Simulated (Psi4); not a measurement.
**CH4Sb (SMILES [CH3][SbH]) at 4 levels**

Aim: a comparison of 4 runs (UHF/def2-SVP, UB2PLYP/def2-TZVP, UMP2/def2-TZVP, ROSCS-MP2/def2-SVPD) of CH4Sb. 

The results are computed with Psi4 1.11.

2 further runs of the same task are left out: 1 that didn't finish, 1 set aside as unsound or not needed.

**1. The system as given**

CH4Sb has 6 atoms, charge 0, and is taken as a doublet. SMILES: `[CH3][SbH]`. Geometry: relaxed at PBE0-D4/def2-TZVP.

Bond lengths: C1–Sb2 2.162 Å, C1–H3 1.090 Å, C1–H4 1.089 Å, C1–H5 1.090 Å, Sb2–H6 1.716 Å. Angles: C1–Sb2–H6 92.8°, Sb2–C1–H3 109.9°, Sb2–C1–H4 109.1°, Sb2–C1–H5 109.9°, H3–C1–H4 109.4°, H3–C1–H5 109.1°, H4–C1–H5 109.5°.

**2. Energy and gradient at UHF/def2-SVP (core potential) (run 1)**

Contents of ch4sb.py:

```python
import psi4

psi4.set_memory('1600 MB')
psi4.set_num_threads(1)
psi4.set_output_file('output.dat', False)

mol = psi4.geometry("""
0 2
C     -0.41989714    -0.68823825    -0.87664395
Sb     0.46846311     0.05877048     3.04075831
H     -1.71303673     0.74908744    -1.58850378
H     -1.30598972    -2.54073677    -1.02423156
H      1.30428897    -0.66064825    -2.00405456
H      1.74610694     2.96082289     2.36518122
units au
symmetry c1
""")

psi4.set_options({
    'basis': 'def2-SVP',
    'reference': 'uhf',
    'puream': True,
    'e_convergence': 1e-09,
    'd_convergence': 1e-08,
    'scf_type': 'pk',
    'maxiter': 200,
})

E = psi4.gradient("scf", molecule=mol)
print('gradient / Eh bohr^-1')
print(E.np.round(6))
```

The run is started by

```
python ch4sb.py
```

output.dat:

```text
[...]
    !!!  WARNING: ECP capability is in beta. Please check occupations closely.  !!!
[...]
  Running in c1 symmetry.
[...]
  Nuclear repulsion =   65.498277823745198
[...]
  Multiplicity = 2
[...]
  Nalpha       = 17
  Nbeta        = 16
[...]
    Number of basis functions: 60
[...]
   @UHF iter   1:  -279.31008727954122   -2.36771e+00   6.15865e-03 DIIS/ADIIS
[...]
   @UHF iter  16:  -279.40147124854548   -1.47793e-12   4.08873e-09 DIIS
[...]
   @S^2 Observed:                7.642451039E-01
[...]
  @UHF Final Energy:  -279.40147124854548
   => Energetics <=
    Nuclear Repulsion Energy =             65.4982778237451981
    One-Electron Energy =                -603.3728643157687657
    Two-Electron Energy =                 258.4731152434781052
    Total Energy =                       -279.4014712485454766
  UHF NO Occupations:
  HONO-2 :   15  A 1.9987991
  HONO-1 :   16  A 1.9946518
[...]
 Multipole Moments:
 ------------------------------------------------------------------------------------
     Multipole            Electronic (a.u.)      Nuclear  (a.u.)        Total (a.u.)
 ------------------------------------------------------------------------------------
 L = 1.  Multiply by 2.5417464519 to convert [e a0] to [Debye]
 Dipole X            :          4.0743452           -4.1561181           -0.0817729
 Dipole Y            :          2.0177000           -2.1147617           -0.0970617
 Dipole Z            :         22.8272807          -23.0894279           -0.2621472
 Magnitude           :                                                    0.2912541
[...]
  -Total Gradient:
     Atom            X                  Y                   Z
    ------   -----------------  -----------------  -----------------
       1        0.001182552624     0.001252646210     0.004179441862
       2       -0.002504489787    -0.003984272047    -0.004497535240
       3       -0.000124427469     0.000813286553     0.000417753455
       4        0.000024978525    -0.000291430419     0.001190300134
       5        0.000777477883     0.000403762313     0.000296278172
       6        0.000643908223     0.001806007390    -0.001586238384
[...]
```

Standard output:

```text
gradient / Eh bohr^-1
[[ 1.183e-03  1.253e-03  4.179e-03]
 [-2.504e-03 -3.984e-03 -4.498e-03]
 [-1.240e-04  8.130e-04  4.180e-04]
 [ 2.500e-05 -2.910e-04  1.190e-03]
 [ 7.770e-04  4.040e-04  2.960e-04]
 [ 6.440e-04  1.806e-03 -1.586e-03]]
```

Wall time 2.7 s (1 thread of Intel Xeon 6975P-C (Granite Rapids), shared host); peak memory 0.2 GiB.

**3. A single-point energy at UB2PLYP/def2-TZVP (core potential, density fitting for correlation) (run 2)**

Contents of input.json:

```json
{
 "schema_name": "qcschema_input",
 "schema_version": 1,
 "molecule": {
  "schema_name": "qcschema_molecule",
  "schema_version": 2,
  "symbols": ["C", "Sb", "H", "H", "H", "H"],
  "geometry": [-0.41989714, -0.68823825, -0.87664395, 0.46846311, 0.05877048, 3.04075831, -1.71303673, 0.74908744, -1.58850378, -1.30598972, -2.54073677, -1.02423156, 1.30428897, -0.66064825, -2.00405456, 1.74610694, 2.96082289, 2.36518122],
  "molecular_charge": 0,
  "molecular_multiplicity": 2,
  "fix_symmetry": "c1"
 },
 "driver": "energy",
 "model": {
  "method": "b2plyp",
  "basis": "def2-TZVP"
 },
 "keywords": {
  "reference": "uks",
  "puream": true,
  "e_convergence": 1e-09,
  "d_convergence": 1e-08,
  "scf_type": "pk",
  "dft_radial_points": 99,
  "dft_spherical_points": 590,
  "num_frozen_docc": 5,
  "maxiter": 200
 }
}
```

The run is started by

```
psi4 --qcschema input.json -n 1 --memory 1600MB
```

stdout:

```text
[...]
    !!!  WARNING: ECP capability is in beta. Please check occupations closely.  !!!
[...]
  Running in c1 symmetry.
[...]
  Nuclear repulsion =   65.498277823745198
[...]
  Multiplicity = 2
[...]
  Nalpha       = 17
  Nbeta        = 16
[...]
    Number of basis functions: 105
[...]
   @UKS iter   1:  -280.00913296287086   -1.68953e+00   7.85513e-03 DIIS/ADIIS
[...]
   @UKS iter  13:  -280.33302192070295   -1.75646e-11   6.76832e-09 DIIS
[...]
   @S^2 Observed:                7.565947179E-01
[...]
    Orbital Energies [Eh]
    ---------------------
    Alpha Occupied:
       1A    -10.612618     2A     -6.039608     3A     -4.204293
       4A     -4.199382     5A     -4.195557     6A     -1.424269
       7A     -1.422841     8A     -1.419638     9A     -1.419269
      10A     -1.415804    11A     -0.802547    12A     -0.609937
      13A     -0.478245    14A     -0.477889    15A     -0.365718
      16A     -0.311142    17A     -0.246929
    Alpha Virtual:
      18A      0.028053    19A      0.064730    20A      0.111686
      21A      0.132898    22A      0.134320    23A      0.175337
      24A      0.178924    25A      0.194206    26A      0.214405
[...]
  @UKS Final Energy:  -280.33302192070295
   => Energetics <=
    Nuclear Repulsion Energy =             65.4982778237451981
    One-Electron Energy =                -603.7625933966337470
    Two-Electron Energy =                 270.5630724545799239
    DFT Exchange-Correlation Energy =     -12.6317788023943116
    Empirical Dispersion Energy =           0.0000000000000000
    VV10 Nonlocal Energy =                  0.0000000000000000
    Total Energy =                       -280.3330219207029472
[...]
 Multipole Moments:
 ------------------------------------------------------------------------------------
     Multipole            Electronic (a.u.)      Nuclear  (a.u.)        Total (a.u.)
 ------------------------------------------------------------------------------------
 L = 1.  Multiply by 2.5417464519 to convert [e a0] to [Debye]
 Dipole X            :          4.0629637           -4.1561181           -0.0931544
 Dipole Y            :          1.9858126           -2.1147617           -0.1289491
 Dipole Z            :         22.8540535          -23.0894279           -0.2353744
 Magnitude           :                                                    0.2840892
[...]
```

The result, in JSON:

```text
{
 "driver": "energy",
 "model": {
  "method": "b2plyp",
  "basis": "def2-TZVP"
 },
 "success": true,
 "return_result": -280.49561008896416,
 "properties": {
  "calcinfo_nbasis": 105,
  "calcinfo_nmo": 105,
  "calcinfo_nalpha": 17,
  "calcinfo_nbeta": 16,
  "calcinfo_natom": 6,
  "nuclear_repulsion_energy": 65.4982778237452,
  "return_energy": -280.49561008896416,
  "scf_one_electron_energy": -603.7625933966337,
  "scf_two_electron_energy": 270.5630724545799,
  "scf_xc_energy": -12.631778802394312,
  "scf_dipole_moment": [-0.09315437930954751, -0.1289490608697721, -0.2353743694064967],
  "scf_total_energy": -280.33302192070295,
  "scf_iterations": 13
 }
}
```

Wall time 20 s (1 thread of Intel Xeon 6975P-C (Granite Rapids), shared host); peak memory 0.65 GiB.

Run 3 isn't shown in full; the table further down has it.

**4. A single-point energy at ROSCS-MP2/def2-SVPD (core potential) (run 4)**

Contents of ch4sb.xyz:

```xyz
6
CH4Sb
C     -0.222200    -0.364200    -0.463900
Sb     0.247900     0.031100     1.609100
H     -0.906500     0.396400    -0.840600
H     -0.691100    -1.344500    -0.542000
H      0.690200    -0.349600    -1.060500
H      0.924000     1.566800     1.251600
```

Contents of ch4sb_ase.py:

```python
import numpy as np
from ase.calculators.psi4 import Psi4
from ase.io import read

atoms = read('ch4sb.xyz')
calc = Psi4(atoms=atoms, method='scs-mp2', basis='def2-SVPD', memory='1600MB', num_threads=1, charge=0, multiplicity=2, label='psi4-calc', reference='rohf')
calc.psi4.set_options({'scf_type': 'direct', 'num_frozen_docc': 5, 'mp2_type': 'conv', 'basis_guess': True, 'diis_max_vecs': 20})
atoms.calc = calc

print(f'energy: {atoms.get_potential_energy():.6f} eV')
```

The run is started by

```
python ch4sb_ase.py
```

psi4-calc.dat:

```text
[...]
    !!!  WARNING: ECP capability is in beta. Please check occupations closely.  !!!
[...]
  Running in c1 symmetry.
[...]
  Nuclear repulsion =   65.498277813028523
[...]
  Multiplicity = 2
[...]
  Nalpha       = 17
  Nbeta        = 16
[...]
    Number of basis functions: 48
[...]
   @DF-ROHF iter   1:  -279.29223431618868   -2.39422e+00   5.72263e-03 DIIS
[...]
    !!!  WARNING: ECP capability is in beta. Please check occupations closely.  !!!
[...]
   @ROHF iter  14:  -279.39910381987579   -3.52429e-12   3.01386e-09 DIIS
[...]
    Orbital Energies [Eh]
    ---------------------
    Doubly Occupied:
       1A    -11.236508     2A     -6.512543     3A     -4.582109
       4A     -4.581698     5A     -4.577882     6A     -1.611896
       7A     -1.610905     8A     -1.610690     9A     -1.606256
      10A     -1.605135    11A     -0.935117    12A     -0.680834
      13A     -0.568062    14A     -0.564540    15A     -0.431366
      16A     -0.357752
    Singly Occupied:
      17A     -0.132347
[...]
  @ROHF Final Energy:  -279.39910381987579
   => Energetics <=
    Nuclear Repulsion Energy =             65.4982778130285226
    One-Electron Energy =                -603.3473411878990191
    Two-Electron Energy =                 258.4499595549947344
    Total Energy =                       -279.3991038198757906
[...]
 Multipole Moments:
 ------------------------------------------------------------------------------------
     Multipole            Electronic (a.u.)      Nuclear  (a.u.)        Total (a.u.)
 ------------------------------------------------------------------------------------
 L = 1.  Multiply by 2.5417464519 to convert [e a0] to [Debye]
 Dipole X            :          4.0677880           -4.1561181           -0.0883301
 Dipole Y            :          2.0134241           -2.1147617           -0.1013376
 Dipole Z            :         22.7940884          -23.0894279           -0.2953395
 Magnitude           :                                                    0.3244949
[...]
	SCS-MP2 Total Energy (a.u.)        :  -279.67211309968360
	SOS-MP2 Total Energy (a.u.)        :  -279.64932095338668
	SCSN-MP2 Total Energy (a.u.)       :  -279.50944620097778
[...]
	SOS-PI-MP2 Total Energy (a.u.)     :  -279.69102380897186
[...]
	MP2 Total Energy (a.u.)            :  -279.67132156877375
[...]
```

On the terminal:

```text
energy: -7610.265830 eV
```

Run time: 8.1 s. Hardware: 1 thread of Intel Xeon 6975P-C (Granite Rapids), shared host; peak memory 0.53 GiB.

**5. All runs side by side**

```csv
run,level,task,frozen core orbitals,energy (Eh),HOMO energy (eV),LUMO energy (eV),⟨S²⟩,wall time
1,UHF/def2-SVP (core potential),gradient,0,-279.401471,-8.37,0.93,0.764,2.7 s
2,"UB2PLYP/def2-TZVP (core potential, density fitting for correlation)",energy,5,-280.495610,-6.72,-1.54,0.757,20 s
3,UMP2/def2-TZVP (core potential),energy,5,-279.958029,-8.41,0.72,0.767,8.7 s
4,ROSCS-MP2/def2-SVPD (core potential),energy,5,-279.672113,–,–,–,8.1 s
```

**6. What came out**

```
                                          quantity          value
                               run 4: total energy  -279.67211 Eh
run 4: correlation energy (5 core orbitals frozen)     -273.0 mEh
```

All runs together took 40 s, the longest 20 s.
